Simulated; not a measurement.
# ReSe: a trial structure relaxed, part 2 of 3

Aim: relax ReSe from this start, nickel arsenide type (P6_3/mmc, No. 194), and see where it ends.

DFT PBE, scalar-relativistic, plane waves, PAW.

## 3. A loose first relaxation

input.yaml

```yaml
crystal:
  lattice:
    - [3.9222215834, 0.0, 0.0]
    - [-1.9611107917, 3.3967435305, 0.0]
    - [0.0, 0.0, 5.6031741605]
  atoms:
    - { symbol: Re, position: [0.0, 0.0, 0.0] }
    - { symbol: Re, position: [0.0, 0.0, 0.5] }
    - { symbol: Se, position: [0.3333333333, 0.6666666667, 0.25] }
    - { symbol: Se, position: [0.6666666667, 0.3333333333, 0.75] }
basis:
  ecutwfc: 420
kpoints:
  mp_grid: { grid: [6, 6, 4] }
hamiltonian:
  xc: pbe
scf:
  occupations: { method: gaussian, width: 0.1 }
  lower_state_search: "off"
output:
  forces: true
  stress: true
  eigenvalues: true
relax:
  adjacent_minimum: "off"
  f_tol: 0.04
  max_steps: 70
  cell: { stress_tol: 0.4 }
```

Run with:

```sh
dft run input.yaml --threads 1 --pin off --max-ram 2560MiB --backend cpu --events-out ev --progress --plain --runs-dir out
```

The log of the run:

```text
Warning: RAYON_NUM_THREADS=1 ignored (pool sized by the plan → 1); use --threads N
Engine: dft, x86_64-unknown-linux-gnu
Pseudopotentials: kind: paw
Pseudopotential: Re, paw, valence charge 15, recommended cutoff 420 eV (normal), Re.paw
Pseudopotential: Se, paw, valence charge 16, recommended cutoff 420 eV (normal), Se.paw
Functional definition: PBE
  parameter kappa = 0.804
  parameter beta = 0.06672455060314922
  exchange = pbe_x(kappa = kappa, mu = beta*pi^2/3)
  correlation = pbe_c(beta = beta)
Crystal: 4 atoms, lattice volume = 74.650 Å³
Basis set: ecut = 420 eV, 1459 PW (Γ), exchange–correlation on 54×54×80 points (8 copies of the dense FFT grid, shifted against one another)
Bands: 38, of which v1, the nominal top of the filled ones, is band 31 counted from 1 (30 counted from 0)
Symmetry: 24 space group operations
Space group: P63/mmc (ITA 194), of the structure as read, at distance tolerance 4.2e-5 Å
k-points: 21 of 144
Non-local potential: Re, projectors of the file, l = 0: 3, l = 1: 2, l = 2: 2, l = 3: 1
Non-local potential: Se, projectors of the file, l = 0: 2, l = 1: 2, l = 2: 3, l = 3: 1
PAW form: soft (Blöchl's): semilocal exchange-correlation on the pseudo side does not see the compensation charge
PAW one-centre angular grid: Re, 590 points (default); XC on 64 Gauss nodes
PAW one-centre angular grid: Se, 590 points (default); XC on 64 Gauss nodes
Initial density: superposition of atomic densities (neutral atoms: chi_scale 0, normalization atom), corrected by the library's trained network
Initial wavefunctions: pseudopotential atomic-orbital guess
Functional: x = pbe(κ = 0.804, μ = 0.2195149727645171), c = pbe(β = 0.06672455060314922)
SCF iter   1: F=—  HF=-32671.355277 eV  |F-HF|=—  |Δ(HF+E_count)|=         —  Δρ=6.70e-3  dr2=1.93e-2  ethr=1.77e-3  ⟨swp⟩=5.4  Hψ=2820  notcnv=0
preconditioner: auto → LDOS  [metal: Δε(μ)=0.069 eV  Ē_g=7.697 eV  σ=0.100 eV  W_gap=0.37  n_scr=22 (ndim 8)  ℏωp=21.9 eV  f_vac=0.014  D(μ)=4.87/eV (n_scr^D=54)  β→1.0]
SCF iter   2: F=—  HF=-32671.354304 eV  |F-HF|=—  |Δ(HF+E_count)|=   9.73e-4  Δρ=2.29e-3  dr2=2.98e-3  ethr=3.10e-5  ⟨swp⟩=2.0  Hψ=1352  notcnv=0  defer=2
SCF iter   3: F=—  HF=-32671.353603 eV  |F-HF|=—  |Δ(HF+E_count)|=   7.01e-4  Δρ=6.20e-4  dr2=2.33e-4  ethr=4.81e-6  ⟨swp⟩=2.0  Hψ=1261  notcnv=0  defer=2
SCF iter   4: F=—  HF=-32671.353524 eV  |F-HF|=—  |Δ(HF+E_count)|=   7.96e-5  Δρ=9.92e-5  dr2=5.98e-6  ethr=3.76e-7  ⟨swp⟩=2.0  Hψ=1355  notcnv=0  defer=2
SCF iter   5: F=—  HF=-32671.353520 eV  |F-HF|=—  |Δ(HF+E_count)|=   3.08e-6  Δρ=2.64e-5  dr2=4.96e-7  ethr=9.65e-9  ⟨swp⟩=2.0  Hψ=1372  notcnv=0  defer=2
SCF iter   6: F=-32671.353521 eV  HF=-32671.353521 eV  |F-HF|=5.75e-9  |Δ(HF+E_count)|=   9.58e-8  Δρ=9.13e-6  dr2=3.57e-8  ethr=1.61e-10  ⟨swp⟩=8.0  Hψ=3429  notcnv=0
SCF 1 converged in 6 iterations: F = -32671.353521 eV  dr2 = 3.57e-8
relax step   1: F+E_penalty+E_count = -32671.35352052 eV  Δ(F+E_penalty+E_count) = +0.000e0 eV  max|allowed force component| = 1.070e-17 eV/Å  Δτ_max = 0.0000 Å  P = -10.765 GPa  Ω = 74.650 Å³  (6 SCF iters, dr2 threshold 1.00e-7 eV, accepted)
Crystal: 4 atoms, lattice volume = 69.907 Å³
Basis set: ecut = 420 eV, 1397 PW (Γ), exchange–correlation on 54×54×80 points (8 copies of the dense FFT grid, shifted against one another)
Initial density: handed on by an earlier stage of this run
Initial wavefunctions: those handed on with the density
iter 1 solved again at ethr=1.52e-4 eV; its pass at ethr=3.10e-3 eV (dr2=9.45e-2 eV) is discarded
SCF iter   1: F=—  HF=-32671.719697 eV  |F-HF|=—  |Δ(HF+E_count)|=         —  Δρ=8.21e-3  dr2=9.76e-2  ethr=1.52e-4  ⟨swp⟩=1.6  Hψ=3664  notcnv=0
preconditioner: auto → Kerker (q_TF=auto, 2.674 Å⁻¹)  [metal: Δε(μ)=0.087 eV  Ē_g=8.167 eV  σ=0.100 eV  W_gap=0.45  n_scr=22 (ndim 8)  ℏωp=22.6 eV  f_vac=0.007  D(μ)=3.78/eV (n_scr^D=34)]
SCF iter   2: F=—  HF=-32671.704824 eV  |F-HF|=—  |Δ(HF+E_count)|=   1.49e-2  Δρ=5.25e-3  dr2=4.20e-2  ethr=1.52e-4  ⟨swp⟩=1.0  Hψ=798  notcnv=0
SCF iter   3: F=—  HF=-32671.693991 eV  |F-HF|=—  |Δ(HF+E_count)|=   1.08e-2  Δρ=1.03e-3  dr2=7.69e-4  ethr=6.77e-5  ⟨swp⟩=2.4  Hψ=1412  notcnv=0
SCF iter   4: F=—  HF=-32671.693300 eV  |F-HF|=—  |Δ(HF+E_count)|=   6.91e-4  Δρ=7.37e-4  dr2=2.91e-4  ethr=1.24e-6  ⟨swp⟩=2.0  Hψ=1393  notcnv=0
SCF iter   5: F=—  HF=-32671.693396 eV  |F-HF|=—  |Δ(HF+E_count)|=   9.56e-5  Δρ=1.85e-4  dr2=3.38e-5  ethr=4.69e-7  ⟨swp⟩=2.0  Hψ=1308  notcnv=0
SCF iter   6: F=—  HF=-32671.693397 eV  |F-HF|=—  |Δ(HF+E_count)|=   9.83e-7  Δρ=6.26e-5  dr2=4.13e-6  ethr=5.46e-8  ⟨swp⟩=2.0  Hψ=1404  notcnv=0
SCF iter   7: F=-32671.693400 eV  HF=-32671.693400 eV  |F-HF|=4.98e-9  |Δ(HF+E_count)|=   3.07e-6  Δρ=1.33e-5  dr2=1.25e-7  ethr=6.45e-10  ⟨swp⟩=3.7  Hψ=3388  notcnv=0
SCF 2 converged in 7 iterations: F = -32671.693400 eV  dr2 = 1.25e-7
relax step   2: F+E_penalty+E_count = -32671.69339971 eV  Δ(F+E_penalty+E_count) = -3.399e-1 eV  max|allowed force component| = 8.095e-18 eV/Å  Δτ_max = 0.0000 Å  P = +0.223 GPa  Ω = 69.907 Å³  energy of the carried Pulay correction = +1.939e-3 eV  (7 SCF iters, dr2 threshold 4.00e-7 eV, accepted)
Crystal: 4 atoms, lattice volume = 69.845 Å³
Basis set: ecut = 420 eV, 1409 PW (Γ), exchange–correlation on 54×54×80 points (8 copies of the dense FFT grid, shifted against one another)
iter 1 solved again at ethr=3.10e-5 eV; its pass at ethr=3.10e-3 eV (dr2=1.92e-2 eV) is discarded
SCF iter   1: F=—  HF=-32671.806578 eV  |F-HF|=—  |Δ(HF+E_count)|=         —  Δρ=6.12e-3  dr2=1.99e-2  ethr=3.10e-5  ⟨swp⟩=1.7  Hψ=4447  notcnv=0
preconditioner: auto → LDOS  [metal: Δε(μ)=0.054 eV  Ē_g=8.222 eV  σ=0.100 eV  W_gap=0.30  n_scr=22 (ndim 8)  ℏωp=22.7 eV  f_vac=0.013  D(μ)=4.00/eV (n_scr^D=40)  β→1.0]
SCF iter   2: F=—  HF=-32671.802333 eV  |F-HF|=—  |Δ(HF+E_count)|=   4.24e-3  Δρ=2.01e-3  dr2=1.87e-3  ethr=3.10e-5  ⟨swp⟩=2.0  Hψ=1212  notcnv=0
SCF iter   3: F=—  HF=-32671.801921 eV  |F-HF|=—  |Δ(HF+E_count)|=   4.12e-4  Δρ=6.21e-4  dr2=1.76e-4  ethr=3.01e-6  ⟨swp⟩=2.0  Hψ=1447  notcnv=0
SCF iter   4: F=—  HF=-32671.801846 eV  |F-HF|=—  |Δ(HF+E_count)|=   7.49e-5  Δρ=1.13e-4  dr2=7.63e-6  ethr=2.84e-7  ⟨swp⟩=2.2  Hψ=1350  notcnv=0
SCF iter   5: F=—  HF=-32671.801845 eV  |F-HF|=—  |Δ(HF+E_count)|=   1.59e-6  Δρ=2.10e-5  dr2=3.65e-7  ethr=6.45e-10  ⟨swp⟩=5.4  Hψ=4589  notcnv=0
SCF iter   6: F=-32671.801844 eV  HF=-32671.801844 eV  |F-HF|=4.95e-10  |Δ(HF+E_count)|=   3.41e-7  Δρ=7.32e-6  dr2=2.21e-8  ethr=5.89e-10  ⟨swp⟩=5.8  Hψ=3413  notcnv=0
SCF 3 converged in 6 iterations: F = -32671.801844 eV  dr2 = 2.21e-8
relax step   3: F+E_penalty+E_count = -32671.80184447 eV  Δ(F+E_penalty+E_count) = -1.084e-1 eV  max|allowed force component| = 5.927e-18 eV/Å  Δτ_max = 0.0000 Å  P = +2.965 GPa  Ω = 69.845 Å³  energy of the carried Pulay correction = +2.062e-3 eV  (6 SCF iters, dr2 threshold 4.00e-7 eV, accepted)
Crystal: 4 atoms, lattice volume = 71.695 Å³
iter 1 solved again at ethr=9.76e-6 eV; its pass at ethr=3.10e-3 eV (dr2=6.05e-3 eV) is discarded
SCF iter   1: F=—  HF=-32671.827022 eV  |F-HF|=—  |Δ(HF+E_count)|=         —  Δρ=3.60e-3  dr2=5.95e-3  ethr=9.76e-6  ⟨swp⟩=2.0  Hψ=4569  notcnv=0
preconditioner: auto → LDOS  [metal: Δε(μ)=0.048 eV  Ē_g=8.060 eV  σ=0.100 eV  W_gap=0.26  n_scr=22 (ndim 8)  ℏωp=22.4 eV  f_vac=0.020  D(μ)=4.23/eV (n_scr^D=40)  β→1.0]
SCF iter   2: F=—  HF=-32671.826452 eV  |F-HF|=—  |Δ(HF+E_count)|=   5.70e-4  Δρ=8.64e-4  dr2=4.17e-4  ethr=9.59e-6  ⟨swp⟩=2.0  Hψ=1070  notcnv=0
SCF iter   3: F=—  HF=-32671.826374 eV  |F-HF|=—  |Δ(HF+E_count)|=   7.75e-5  Δρ=3.33e-4  dr2=6.57e-5  ethr=6.73e-7  ⟨swp⟩=2.0  Hψ=1356  notcnv=0
SCF iter   4: F=—  HF=-32671.826363 eV  |F-HF|=—  |Δ(HF+E_count)|=   1.10e-5  Δρ=1.09e-4  dr2=8.70e-6  ethr=1.06e-7  ⟨swp⟩=2.4  Hψ=1230  notcnv=0
SCF iter   5: F=—  HF=-32671.826362 eV  |F-HF|=—  |Δ(HF+E_count)|=   1.41e-6  Δρ=2.77e-5  dr2=5.07e-7  ethr=1.40e-8  ⟨swp⟩=2.0  Hψ=1070  notcnv=0
SCF iter   6: F=-32671.826362 eV  HF=-32671.826362 eV  |F-HF|=1.19e-8  |Δ(HF+E_count)|=   8.85e-8  Δρ=3.42e-6  dr2=1.00e-8  ethr=6.45e-10  ⟨swp⟩=6.8  Hψ=4015  notcnv=0
SCF 4 converged in 6 iterations: F = -32671.826362 eV  dr2 = 1.00e-8
relax step   4: F+E_penalty+E_count = -32671.82636155 eV  Δ(F+E_penalty+E_count) = -2.452e-2 eV  max|allowed force component| = 9.252e-18 eV/Å  Δτ_max = 0.0000 Å  P = +0.402 GPa  Ω = 71.695 Å³  energy of the carried Pulay correction = +1.381e-3 eV  (6 SCF iters, dr2 threshold 4.00e-7 eV, accepted)
Crystal: 4 atoms, lattice volume = 71.809 Å³
iter 1 solved again at ethr=3.81e-7 eV; its pass at ethr=3.10e-3 eV (dr2=2.36e-4 eV) is discarded
SCF iter   1: F=—  HF=-32671.826785 eV  |F-HF|=—  |Δ(HF+E_count)|=         —  Δρ=5.13e-4  dr2=2.75e-4  ethr=3.81e-7  ⟨swp⟩=3.0  Hψ=3972  notcnv=0
preconditioner: auto → LDOS  [metal: Δε(μ)=0.054 eV  Ē_g=8.039 eV  σ=0.100 eV  W_gap=0.29  n_scr=22 (ndim 8)  ℏωp=22.3 eV  f_vac=0.015  D(μ)=4.36/eV (n_scr^D=40)  β→1.0]
SCF iter   2: F=—  HF=-32671.826724 eV  |F-HF|=—  |Δ(HF+E_count)|=   6.10e-5  Δρ=1.64e-4  dr2=1.64e-5  ethr=3.81e-7  ⟨swp⟩=2.0  Hψ=1007  notcnv=0
SCF iter   3: F=—  HF=-32671.826723 eV  |F-HF|=—  |Δ(HF+E_count)|=   7.63e-7  Δρ=7.52e-5  dr2=2.69e-6  ethr=2.65e-8  ⟨swp⟩=2.9  Hψ=1507  notcnv=0
SCF iter   4: F=-32671.826722 eV  HF=-32671.826722 eV  |F-HF|=1.18e-7  |Δ(HF+E_count)|=   9.12e-7  Δρ=1.35e-5  dr2=1.59e-7  ethr=6.45e-10  ⟨swp⟩=4.9  Hψ=4150  notcnv=0
SCF 5 converged in 4 iterations: F = -32671.826722 eV  dr2 = 1.59e-7
relax step   5: F+E_penalty+E_count = -32671.82672234 eV  Δ(F+E_penalty+E_count) = -3.608e-4 eV  max|allowed force component| = 1.041e-17 eV/Å  Δτ_max = 0.0000 Å  P = -0.105 GPa  Ω = 71.809 Å³  energy of the carried Pulay correction = +1.330e-3 eV  (4 SCF iters, dr2 threshold 4.00e-7 eV, accepted)
Basis set: ecut = 420 eV, 1397 PW (Γ), exchange–correlation on 60×60×72 points (8 copies of the dense FFT grid, shifted against one another)
Initial wavefunctions: pseudopotential atomic-orbital guess (no wavefunctions were taken with the density)
iter 1 solved again at ethr=8.88e-8 eV; its pass at ethr=3.10e-3 eV (dr2=5.50e-5 eV) is discarded
SCF iter   1: F=—  HF=-32671.823543 eV  |F-HF|=—  |Δ(HF+E_count)|=         —  Δρ=7.13e-4  dr2=1.30e-5  ethr=8.88e-8  ⟨swp⟩=3.8  Hψ=4880  notcnv=0
preconditioner: auto → LDOS  [metal: Δε(μ)=0.054 eV  Ē_g=8.038 eV  σ=0.100 eV  W_gap=0.29  n_scr=22 (ndim 8)  ℏωp=22.3 eV  f_vac=0.016  D(μ)=4.37/eV (n_scr^D=40)  β→1.0]
SCF iter   2: F=—  HF=-32671.825682 eV  |F-HF|=—  |Δ(HF+E_count)|=   2.14e-3  Δρ=4.20e-5  dr2=6.79e-7  ethr=2.10e-8  ⟨swp⟩=2.0  Hψ=1452  notcnv=0
SCF iter   3: F=—  HF=-32671.825682 eV  |F-HF|=—  |Δ(HF+E_count)|=   2.89e-7  Δρ=1.48e-5  dr2=1.29e-7  ethr=1.10e-9  ⟨swp⟩=2.0  Hψ=1454  notcnv=0
SCF iter   4: F=—  HF=-32671.825682 eV  |F-HF|=—  |Δ(HF+E_count)|=   4.32e-8  Δρ=3.33e-6  dr2=6.02e-9  ethr=2.07e-10  ⟨swp⟩=2.0  Hψ=1394  notcnv=0
SCF iter   5: F=-32671.825682 eV  HF=-32671.825682 eV  |F-HF|=9.79e-10  |Δ(HF+E_count)|=   1.43e-9  Δρ=9.85e-7  dr2=9.70e-10  ethr=4.13e-12  ⟨swp⟩=4.7  Hψ=2589  notcnv=0
SCF 6 converged in 5 iterations: F = -32671.825682 eV  dr2 = 9.70e-10
relax step   6: F+E_penalty+E_count = -32671.82568194 eV  Δ(F+E_penalty+E_count) = +1.040e-3 eV  max|allowed force component| = 9.252e-18 eV/Å  Δτ_max = 0.0000 Å  P = -0.103 GPa  Ω = 71.809 Å³  stress off target by 1.98e-1 GPa  SCF on the basis re-selected at this cell (its energy is not comparable with the rows above)  (5 SCF iters)
basis re-selected at this cell: Δ(F+E_penalty+E_count) = +1.040e-3 eV, ΔP = +0.002 GPa vs the last step (what re-selecting the basis moved, of the pressure what is left beyond the Pulay correction that the steps carried, after the strain that the cell walked since its last selection, with what the two solves' SCF thresholds leave and, on support functions, any second-order correction that the steps lacked; it is no measure of the basis error at this ecutwfc). The dense FFT grid was sized anew with the basis: this SCF ran on 30×30×36 points, the steps before it on 27×27×40, so part of this shift can come from that change (see relax.cell in the input reference). This SCF's stress stands 1.98e-1 GPa from its target on what of the cell is left free (relax.cell.stress_tol is 4.00e-1 GPa) and its largest allowed force component is 9.25e-18 eV/Å (relax.f_tol is 4.00e-2 eV/Å): within both
SCF converged after 5 iterations
Free energy (F): -32671.825682 eV
Harris-Foulkes:  -32671.825682 eV  (|F-HF|=9.79e-10)
Internal energy: -32671.803833 eV  (E = F + TS)
E sigma→0 (E₀):  -32671.814757 eV
Entropy (-TS):   -0.021849 eV (-5.462 meV/atom)
Fermi energy:    17.006207 eV
--- Per-component energies (eV) ---
  E_band       = -908.728699
  E_kinetic    = 1319.837317
  E_local      = -6179.561427  (includes V_loc(G=0)·N_el)
  E_nonlocal   = -1082.460591
  E_hartree    = 2846.349417
  E_xc         = -1013.632676
  E_vxc        = -801.710552  (∫ρ·V_xc dr)
  E_paw        = -21146.660023  (= ΣΔE_a)
  E_vpaw       = 142.468862  (= ΣTr[D̂ρ^β])
  E_aug_tail   = -0.001269  (compensation charges beyond the density's cutoff)
  E_ewald      = -7415.674580
  E_smearing   = -0.021849  (= −TS)
  E_closure    = 0.000000  (closes the sum)
  Σ components = -32671.825682   (vs F -32671.825682, Δ=0.00e0)
--- Forces (eV/Å), atoms counted from 1 ---
  atom   1  Re    -0.00000000    -0.00000000     0.00000000
  atom   2  Re    -0.00000000    -0.00000000     0.00000000
  atom   3  Se     0.00000000    -0.00000000     0.00000000
  atom   4  Se     0.00000000     0.00000000     0.00000000
  max |Σ_I F_I| component: 1.16e-18 eV/Å
--- Stress (GPa, compression-positive) ---
       -0.055449      -0.000000      -0.000000
       -0.000000      -0.055449      -0.000000
       -0.000000      -0.000000      -0.197651
  P = ⅓ Tr σ = -0.1028 GPa (-1.028 kbar)
--- Band table (eV; the first three rows and the last of 21) ---
  k-point 0: bands = ["-63.2307", "-63.1184", "-32.4796", "-32.4796", "-32.4786", "-32.4786", "-32.4496", "-32.4496", "-32.4481", "-32.4481", "-32.4365", "-32.4357", "-25.9989", "-25.1453", "-25.1453", "-24.9806", "-24.9806", "-24.6097", "0.7403", "3.1867", "9.3684", "10.0817", "10.0817", "11.4448", "13.3628", "13.3628", "14.0793", "14.0793", "15.3595", "15.3595", "15.7289", "18.6148", "18.6710", "18.6710", "18.7004", "21.2134", "21.2134", "22.0526"]
  k-point 1: bands = ["-63.2144", "-63.1350", "-32.4795", "-32.4795", "-32.4788", "-32.4788", "-32.4494", "-32.4494", "-32.4483", "-32.4483", "-32.4364", "-32.4358", "-25.8081", "-25.1215", "-25.1215", "-25.0051", "-25.0051", "-24.8270", "1.0171", "2.6920", "10.1486", "10.4185", "10.4185", "12.3203", "12.8122", "12.8122", "13.7833", "13.7833", "14.3073", "16.0996", "16.0996", "17.9768", "18.1411", "18.1411", "20.1654", "20.7258", "20.7258", "21.6144"]
  k-point 2: bands = ["-63.1748", "-63.1748", "-32.4792", "-32.4792", "-32.4792", "-32.4792", "-32.4488", "-32.4488", "-32.4488", "-32.4488", "-32.4361", "-32.4361", "-25.3307", "-25.3307", "-25.0636", "-25.0636", "-25.0636", "-25.0636", "1.7601", "1.7601", "11.3773", "11.3773", "11.3773", "11.3773", "11.8980", "11.8980", "14.9521", "14.9521", "14.9521", "14.9521", "15.1576", "15.1576", "19.3893", "19.3893", "19.3893", "19.3893", "21.8925", "21.8925"]
  k-point 20: bands = ["-63.1745", "-63.1745", "-32.4786", "-32.4786", "-32.4786", "-32.4786", "-32.4492", "-32.4492", "-32.4485", "-32.4485", "-32.4358", "-32.4358", "-25.3271", "-25.3271", "-25.0763", "-25.0763", "-25.0759", "-25.0759", "2.3415", "2.3415", "10.0295", "10.0295", "10.5367", "10.5367", "12.2871", "12.2871", "15.2576", "15.2576", "15.4524", "15.4524", "16.9563", "16.9563", "17.0163", "17.0163", "20.4919", "20.4919", "21.6262", "21.6262"]
--- Relaxed structure (5 steps of the walk, 5 accepted, 1 SCFs on fresh bases) ---
  F+E_penalty+E_count = -32671.82568194 eV   max|allowed force component| = 9.252e-18 eV/Å   (the final SCF, on the basis selected at the relaxed cell)
  cell:  # Å, volume = 71.8086 Å³
    - [4.046829852763956, 6.697710588917381e-33, 3.5880592440628836e-34]
    - [-2.023414926381978, 3.5046574572868257, -3.865596592459473e-34]
    - [5.125799349978802e-34, -3.417199566652535e-34, 5.063093351853022]
  atoms:
    - { symbol: Re, position: [1.9068168024361232e-34, 2.5042192651098252e-34, 3.4372123536052556e-35] }
    - { symbol: Re, position: [-3.4524782426806024e-34, -2.9767134660739453e-34, 0.49999999999999994] }
    - { symbol: Se, position: [0.3333333333333333, 0.6666666666666666, 0.24999999999999997] }
    - { symbol: Se, position: [0.6666666666666666, 0.3333333333333333, 0.7499999999999999] }
```

Run time: 12 s. Hardware: 1 thread of Intel Xeon 6975P-C (Granite Rapids), shared host; peak memory 0.44 GiB.

Step by step:

```csv
step,energy from step 1 (eV/cell),largest force component (eV/Å),pressure (GPa),volume (Å³)
1,0.0000,0.0000,-10.77,74.65
2,-0.3399,0.0000,0.22,69.91
3,-0.4483,0.0000,2.96,69.84
4,-0.4728,0.0000,0.40,71.69
5,-0.4732,0.0000,-0.10,71.81
6,-0.4722,0.0000,-0.10,71.81
```

Step 1 is the start. Step 6 repeats the geometry before it on a plane-wave basis chosen anew for that cell, so its energy need not be comparable with the rows above.

|  | before | after | change |
| --- | --- | --- | --- |
| a (Å) | 3.922 | 4.047 | +3.2 % |
| b (Å) | 3.922 | 4.047 | +3.2 % |
| c (Å) | 5.603 | 5.063 | -9.6 % |
| volume (Å³/atom) | 18.66 | 17.95 | -3.8 % |
| shortest distance (Å) | 2.663 | 2.532 | -4.9 % |
| space group (0.01 Å) | P6_3/mmc | P6_3/mmc | same |

Forces and stress were held to the start's 24 operations: a distortion of lower symmetry was not tested.

[end of part 2 of 3]
